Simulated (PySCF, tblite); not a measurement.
**C3H7FGaN: geometry, infrared bands and NMR shifts**

What infrared bands and NMR shifts should C3H7FGaN (`C=C[N](C)[GaH][F]`) show?

The runs use tblite 0.8.0 and PySCF 2.14.0, with density-fitted response routines of our own; the level of theory stands in each step. All values are computed, except where a source is named. Atoms count from 0, in the outputs and in this text.

## Step 1: The starting structure

13 atoms, charge 0, multiplicity 1; geometry from: force field or distance geometry start.

Bonds of the start (Å): C0–C1 1.32, C1–N2 1.43, N2–C3 1.46, N2–Ga4 1.93, Ga4–F5 1.68, C0–H6 1.08, C0–H7 1.08, C1–H8 1.09, C3–H9 1.13, C3–H10 1.11, C3–H11 1.10, Ga4–H12 1.48.

## Step 2: Optimising the geometry with GFN2-xTB

Job settings and geometry (Å):

```
{"job": {"kind": "relax", "xc": "GFN2-xTB", "basis": "xTB"}, "charge": 0, "multiplicity": 1}
C      1.965900     0.717800     0.010300
C      0.997100     0.055500    -0.604200
N     -0.300300    -0.125400    -0.020000
C     -0.609200    -1.484200     0.403300
Ga    -1.332500     1.506000     0.024800
F     -2.343400     1.105600    -1.256000
H      1.750300     1.160400     0.969700
H      2.918000     0.801700    -0.493000
H      1.234200    -0.389900    -1.570700
H     -0.206000    -1.560200     1.451100
H     -1.699200    -1.669200     0.348000
H     -0.036000    -2.172500    -0.243200
H     -2.343400     2.054900     0.962200
```

On the command line:

```console
$ OMP_NUM_THREADS=1 python probes_run.py task.json out
```

One launch serves the whole session: the jobs run in the order shown.

The log of the run:

```text
step      E/eV     max force
  0    -512.58279    1.807
  1    -512.72868    1.293
  2    -512.88621    1.012
  3    -512.94151    1.157
  4    -513.00481    1.167
  5    -513.06750    0.823
  6    -513.13407    0.486
  7    -513.16447    0.482
  8    -513.18504    0.413
  9    -513.20418    0.302
 10    -513.21765    0.236
 11    -513.22689    0.242
 12    -513.23562    0.275
 13    -513.24713    0.311
 14    -513.26254    0.379
 15    -513.27976    0.441
 16    -513.29675    0.409
 17    -513.31646    0.451
 18    -513.34094    0.468
 19    -513.36699    0.491
 20    -513.38866    0.464
 21    -513.40645    0.353
 22    -513.42478    0.420
 23    -513.44585    0.464
 24    -513.46911    0.418
 25    -513.49171    0.533
 26    -513.51006    0.459
 27    -513.47375    0.963
 28    -513.53701    0.428
 29    -513.54517    0.297
 30    -513.55994    0.223
 31    -513.56665    0.229
 32    -513.57839    0.288
 33    -513.58812    0.314
 34    -513.59874    0.298
 35    -513.60943    0.387
 36    -513.62160    0.317
 37    -513.63845    0.375
 38    -513.65541    0.362
 39    -513.67241    0.411
 40    -513.68825    0.258
 41    -513.69647    0.233
 42    -513.70165    0.194
 43    -513.70555    0.184
 44    -513.71067    0.200
 45    -513.71402    0.216
 46    -513.71609    0.191
 47    -513.71859    0.148
 48    -513.72236    0.135
 49    -513.72639    0.132
 50    -513.72904    0.089
 51    -513.73033    0.092
 52    -513.73137    0.111
 53    -513.73265    0.144
 54    -513.73426    0.129
 55    -513.73581    0.103
 56    -513.73689    0.094
 57    -513.73790    0.107
 58    -513.73931    0.085
 59    -513.74098    0.108
 60    -513.74248    0.093
 61    -513.74319    0.068
 62    -513.74372    0.062
 63    -513.74419    0.065
 64    -513.74490    0.083
 65    -513.74528    0.060
 66    -513.74559    0.039
 67    -513.74579    0.044
 68    -513.74598    0.046
 69    -513.74627    0.050
 70    -513.74672    0.058
 71    -513.74732    0.078
 72    -513.74809    0.103
 73    -513.74905    0.112
 74    -513.75028    0.098
 75    -513.75188    0.106
 76    -513.75309    0.186
 77    -513.75542    0.148
 78    -513.75705    0.153
 79    -513.75986    0.119
 80    -513.76060    0.079
 81    -513.76196    0.082
 82    -513.76372    0.096
 83    -513.76464    0.098
 84    -513.76620    0.113
 85    -513.76757    0.116
 86    -513.76897    0.107
 87    -513.77125    0.192
 88    -513.77491    0.274
 89    -513.78121    0.359
 90    -513.78958    0.372
 91    -513.79852    0.196
 92    -513.79700    0.256
 93    -513.80308    0.165
 94    -513.80505    0.131
 95    -513.80942    0.102
 96    -513.81119    0.099
 97    -513.81242    0.114
 98    -513.81334    0.081
 99    -513.81409    0.064
100    -513.81482    0.052
101    -513.81532    0.060
102    -513.81581    0.064
103    -513.81643    0.061
104    -513.81728    0.058
105    -513.81806    0.051
106    -513.81850    0.051
107    -513.81872    0.048
108    -513.81891    0.044
109    -513.81913    0.033
110    -513.81931    0.021
111    -513.81942    0.019
112    -513.81947    0.016
113    -513.81950    0.016
114    -513.81954    0.014
115    -513.81961    0.015
116    -513.81966    0.020
117    -513.81971    0.016
118    -513.81972    0.009
```

The steps of the relaxation: (not every step is listed)

```
step  energy from step 0 (eV)  largest force (eV/Å)
   0                   0.0000                1.8070
   1                  -0.1459                1.2931
   2                  -0.3034                1.0125
   3                  -0.3587                1.1574
   4                  -0.4220                1.1671
   5                  -0.4847                0.8231
   6                  -0.5513                0.4865
   7                  -0.5817                0.4820
   8                  -0.6022                0.4135
  18                  -0.7582                0.4685
  28                  -0.9542                0.4284
  38                  -1.0726                0.3624
  48                  -1.1396                0.1349
  58                  -1.1565                0.0846
  68                  -1.1632                0.0465
  78                  -1.1743                0.1529
  88                  -1.1921                0.2742
  98                  -1.2305                0.0805
 108                  -1.2361                0.0439
 113                  -1.2367                0.0164
 114                  -1.2367                0.0144
 115                  -1.2368                0.0147
 116                  -1.2369                0.0199
 117                  -1.2369                0.0158
 118                  -1.2369                0.0086
```

Close pairs (by a distance rule), those that changed most:

```
   bond  before (Å)  after (Å)  change (Å)
 N2–Ga4       1.931      1.864      -0.067
 Ga4–F5       1.680      1.743      +0.063
  C1–N2       1.434      1.381      -0.053
Ga4–H12       1.484      1.526      +0.042
  C3–H9       1.125      1.096      -0.029
 C3–H10       1.107      1.094      -0.013
 C3–H11       1.105      1.094      -0.011
  C0–H6       1.078      1.085      +0.007
```

The final coordinates are the input of the step that follows.

## Step 3: Vibrational analysis with GFN2-xTB

Job settings and geometry (Å):

```
{"job": {"kind": "ir", "xc": "GFN2-xTB", "basis": "xTB"}, "charge": 0, "multiplicity": 1}
C      1.788250     1.059728    -0.211513
C      1.169509    -0.090379     0.041304
N     -0.198511    -0.260039    -0.040238
C     -0.708474    -1.624171    -0.028077
Ga    -1.316330     1.216485     0.175228
F     -2.974820     0.910087    -0.263390
H      1.222823     1.931650    -0.524473
H      2.853746     1.162110    -0.130805
H      1.732506    -0.976432     0.317181
H     -0.409086    -2.161446     0.878938
H     -1.801311    -1.589561    -0.072301
H     -0.347642    -2.179911    -0.898500
H     -1.015050     2.602365     0.738919
```

The log of the run:

```text
mode    cm-1     km/mol
  1      50.2      7.74
  2      95.8      5.52
  3     130.7      4.01
  4     154.8     11.32
  5     165.0     10.29
  6     204.2     14.65
  7     271.0     15.52
  8     327.2     35.06
  9     422.6      9.34
 10     476.4     60.94
 11     502.6    124.59
 12     544.8      4.81
 13     637.8      1.23
 14     771.4     33.09
 15     910.5     25.03
 16     962.6     15.02
 17    1047.6     11.84
 18    1093.7      1.31
 19    1150.6     11.38
 20    1241.0    126.28
 21    1282.7      3.43
 22    1383.1     29.77
 23    1410.0      3.16
 24    1460.7      8.56
 25    1483.0     12.92
 26    1667.0    154.23
 27    1769.4    287.04
 28    2913.4     46.35
 29    2945.7     36.78
 30    2950.4     16.86
 31    2993.7     37.31
 32    3013.0     78.96
 33    3150.9     21.34
```

Which atoms move in the most intense modes:

```
cm⁻¹  km/mol              atoms
 476    60.9  F5 69 %, Ga4 20 %
 503   124.6           H12 63 %
1241   126.3   N2 43 %, C1 20 %
1667   154.2   C1 53 %, C0 38 %
1769   287.0           H12 98 %
2913    46.4            H9 85 %
2994    37.3            H6 86 %
3013    79.0            H8 86 %
```

## Step 4: Shielding tensors: PBE0/pcSseg-1

The job, as its differences from that of step 3:

```diff
@@ -1,2 +1,2 @@
-{"job": {"kind": "ir", "xc": "GFN2-xTB", "basis": "xTB"}, "charge": 0, "multiplicity": 1}
+{"job": {"kind": "nmr", "xc": "PBE0", "basis": "pcSseg-1"}, "charge": 0, "multiplicity": 1}
 C      1.788250     1.059728    -0.211513
```

Method: GIAO PBE0/pcSseg-1 NMR shielding, non-relativistic, gas phase.

The log of the run:

```text
coarse grid: 50680 points
cycle   1  E = -2197.0563740417  dE = -3.810e-03  |g| = 1.182e+00  |ddm| = 3.340e+00
cycle   2  E = -2196.7810444662  dE =  2.753e-01  |g| = 1.794e+00  |ddm| = 1.598e+00
cycle   3  E = -2197.2078211249  dE = -4.268e-01  |g| = 2.547e-01  |ddm| = 1.091e+00
cycle   4  E = -2197.2169694947  dE = -9.148e-03  |g| = 7.695e-02  |ddm| = 1.660e-01
cycle   5  E = -2197.2176898400  dE = -7.203e-04  |g| = 1.662e-02  |ddm| = 4.800e-02
cycle   6  E = -2197.2177356191  dE = -4.578e-05  |g| = 6.978e-03  |ddm| = 1.410e-02
cycle   7  E = -2197.2177449799  dE = -9.361e-06  |g| = 1.925e-03  |ddm| = 6.231e-03
final grid: 107120 points
cycle   8  E = -2197.2177351582  dE =  1.933e-06  |g| = 3.403e-03  |ddm| = 4.413e-03
cycle   9  E = -2197.2177276624  dE =  7.496e-06  |g| = 6.443e-03  |ddm| = 7.772e-03
cycle  10  E = -2197.2177380451  dE = -1.038e-05  |g| = 4.939e-04  |ddm| = 5.125e-03
cycle  11  E = -2197.2177380894  dE = -4.427e-08  |g| = 5.612e-05  |ddm| = 2.865e-04
cycle  12  E = -2197.2177380900  dE = -6.203e-10  |g| = 1.265e-05  |ddm| = 4.840e-05
converged SCF energy = -2197.2177380900

GIAO shielding tensors (ppm)
atom      isotropic    diamagn.    paramagn.     s11        s22        s33       span
  0 C       98.328     256.659    -158.331      9.217    115.595    170.172    160.955
  1 C       33.051     251.742    -218.691    -74.152     54.349    118.955    193.107
  2 N      142.527     331.087    -188.560     55.359    183.808    188.412    133.054
  3 C      146.519     244.162     -97.643    124.575    130.473    184.510     59.934
  4 Ga    1469.949    2641.055   -1171.106   1309.066   1429.218   1671.563    362.497
  5 F      333.619     476.883    -143.264    194.679    374.369    431.810    237.131
  6 H       26.970      32.583      -5.613     23.261     25.562     32.087      8.825
  7 H       27.740      29.844      -2.104     25.068     26.017     32.134      7.066
  8 H       25.218      31.168      -5.949     23.229     24.624     27.801      4.572
  9 H       28.675      29.161      -0.485     24.265     26.423     35.338     11.072
 10 H       28.196      29.371      -1.175     22.792     28.605     33.191     10.400
 11 H       28.686      29.087      -0.401     24.324     26.204     35.531     11.207
 12 H       26.030      28.304      -2.274     19.527     20.904     37.660     18.133
```

It took 51 s on 1 thread of Arm Neoverse N1, shared host; peak memory 0.71 GiB.

The references, computed at this level on geometries of the same kind, shield at (ppm): ¹H TMS 31.72, ¹³C TMS 186.9, ¹⁹F CFCl3 170.9, ¹⁵N NH3 267.7. Their shielding less the atom's gives the shift. The references are single molecules in the gas phase, so shifts against H2O, NH3, PH3, H3PO4 or CFCl3 are not on the usual liquid scales and can be off by tens of ppm. Atoms listed in one row are averaged.

```
       atoms                                                  environment  σ (ppm)  δ (ppm)
          C1                               alkene carbon bearing nitrogen     33.1    153.9
          C0                β carbon of an enol-ether or enamine type C=C     98.3     88.6
          C3                                    methyl carbon bonded to N    146.5     40.4
          H8                hydrogen on an alkene carbon bearing nitrogen    25.22     6.50
         H12                              hydrogen on a Ga bonded to F, N    26.03     5.69
          H6  hydrogen on a β carbon of an enol-ether or enamine type C=C    26.97     4.75
          H7  hydrogen on a β carbon of an enol-ether or enamine type C=C    27.74     3.98
H9, H10, H11                      hydrogen on a methyl carbon bonded to N    28.52     3.20
          N2                                             enamine nitrogen    142.5    125.2
         Ga4                                         Ga bonded to F, N, H     1470        –
          F5                                        fluorine bonded to Ga    333.6   -162.7
```

The run also stored atomic charges by several schemes (e):

```
atoms  Mulliken    IAO  Hirshfeld  ESP fit
   C0     -0.27  -0.41      -0.16    -0.69
   C1      0.10  -0.02      -0.01    -0.07
   N2     -0.88  -0.42      -0.18    -0.19
   C3     -0.07  -0.30      -0.07    -0.37
  Ga4      0.97   0.95       0.57     0.90
   F5     -0.51  -0.54      -0.31    -0.45
```

Mayer bond orders: C0–C1 1.88, C1–N2 1.03, N2–C3 0.94, N2–Ga4 0.79, Ga4–F5 0.82.

The fields below are evaluated on a grid from the run's orbitals.

Frontier orbitals at PBE0/pcSseg-1, with the share of their density that lies nearest to each atom:

```
orbital  energy (eV)                      lies on
   HOMO        -6.04    N2 35 %; C0 31 %; C1 10 %
   LUMO        -1.04  Ga4 45 %; H12 17 %; F5 10 %
```

ELF in a plane through or near 8 of the atoms.

Ten even steps from '0' (0.00) to '9' (1.00):
```
0000000000000000000000000000
0000000000000000000000000000
0000000000122000001000000000
0000000003898300255420000000
0000000016999521588741000000
0000000003997211664862000000
0000000000251576178751000000
0000004897111354111100000000
0000005999501555300134000000
0000013776513645528999700000
0000478666756724859999800000
0001999955832766642776200000
0000899942477411576410000000
0000167300499610365300000000
0000000000389500011000000000
0000000000011000000000000000
0000000000000000000000000000
0000000000000000000000000000
0000000000000000000000000000
0000000000000000000000000000
```
The map spans 11.1 Å across and 10.6 Å up, centred on the molecule. Atoms in the plane (x, y in Å): C0 (-2.1, -0.3), C1 (-0.9, -0.8), N2 (0.3, -0.1), C3 (1.6, -0.8), Ga4 (0.3, 1.8), F5 (1.7, 2.6), H7 (-3.0, -0.9), H10 (2.4, -0.1).

log10 of the density (e/Å³) in the same plane.

Ten even steps from ' ' (-4.0) to '@' (1.4):
```
                                                        
                    ................                    
                ..::::------::::--------::..            
              ..::----==========++++**++==--..          
            ..::----==++++++++++**######++==::          
            ..::--==++++****##**##%%@@%%**==::          
          ..::--======++**%%@@@@########++==::          
        ..--==++++++++++**%%%%%%**++++++==--..          
      ..::--++**####**++++**####**++++++====--..        
    ..::--==++########****##%%%%##****##**++==::        
    ..::==++**##@@@@######%%%%%%##########++==::..      
    ::--==**##########%%%%########@@####**++--::        
    ..::==++**********####**++++**####**++==::..        
      ..::--========++****++++==++****++==--::          
        ....::::::--==++++====--========--::..          
                ....::----::::::::::::::..              
                    ..................                  
                                                        
                                                        
                                                        
```
The map spans 11.1 Å across and 10.6 Å up, centred on the molecule. Atoms in the plane (x, y in Å): C0 (-2.1, -0.3), C1 (-0.9, -0.8), N2 (0.3, -0.1), C3 (1.6, -0.8), Ga4 (0.3, 1.8), F5 (1.7, 2.6), H7 (-3.0, -0.9), H10 (2.4, -0.1).

On the surface of density 0.002 e/bohr³ the electrostatic potential runs from -1.48 V near F5 to 2.53 V near Ga4.

## Step 5: What came out

```
                                                              quantity                             value
                             strongest single infrared mode (GFN2-xTB)             1769 cm⁻¹, 287 km/mol
                                          zero-point energy (GFN2-xTB)                     56.6 kcal/mol
                                ¹³C shifts against TMS (PBE0/pcSseg-1)             153.9, 88.6, 40.4 ppm
¹H shifts against TMS (PBE0/pcSseg-1, means over atoms taken as alike)  6.50, 5.69, 4.75, 3.98, 3.20 ppm
                                ¹⁵N shifts against NH3 (PBE0/pcSseg-1)                         125.2 ppm
                              ¹⁹F shifts against CFCl3 (PBE0/pcSseg-1)                        -162.7 ppm
                                      shieldings of Ga (PBE0/pcSseg-1)                    Ga4 1469.9 ppm
                                 surface potential, least and greatest                -1.48 V and 2.53 V
```

In words: The optimisation took 118 steps and gained 1.237 eV; among the close pairs (by a distance rule), N2–Ga4 changed most, from 1.931 to 1.864 Å. No mode is imaginary among the 33: a minimum at this level. The strongest single mode, at 1769 cm⁻¹, moves mainly H12. Unscaled tight-binding wavenumbers are off by several per cent, some by more. Its intensities can rank the bands wrongly. C1 (alkene carbon bearing nitrogen) lies farthest downfield among carbon, at 153.9 ppm; an sp2 carbon further deshielded by the attached heteroatom. H8 (hydrogen on an alkene carbon bearing nitrogen) lies farthest downfield among hydrogen, at 6.50 ppm; a vinylic proton, deshielded by the sp2 carbon and the C=C anisotropy. At PBE0/pcSseg-1: The largest span, 362 ppm, is at Ga4, where the paramagnetic term is -1171 ppm. By nearest atom (PBE0/pcSseg-1), the HOMO sits on N2 35 %; C0 31 % and the LUMO on Ga4 45 %; H12 17 %. Spin-orbit coupling is left out, which matters for shieldings and couplings at and beside the heavy atoms.
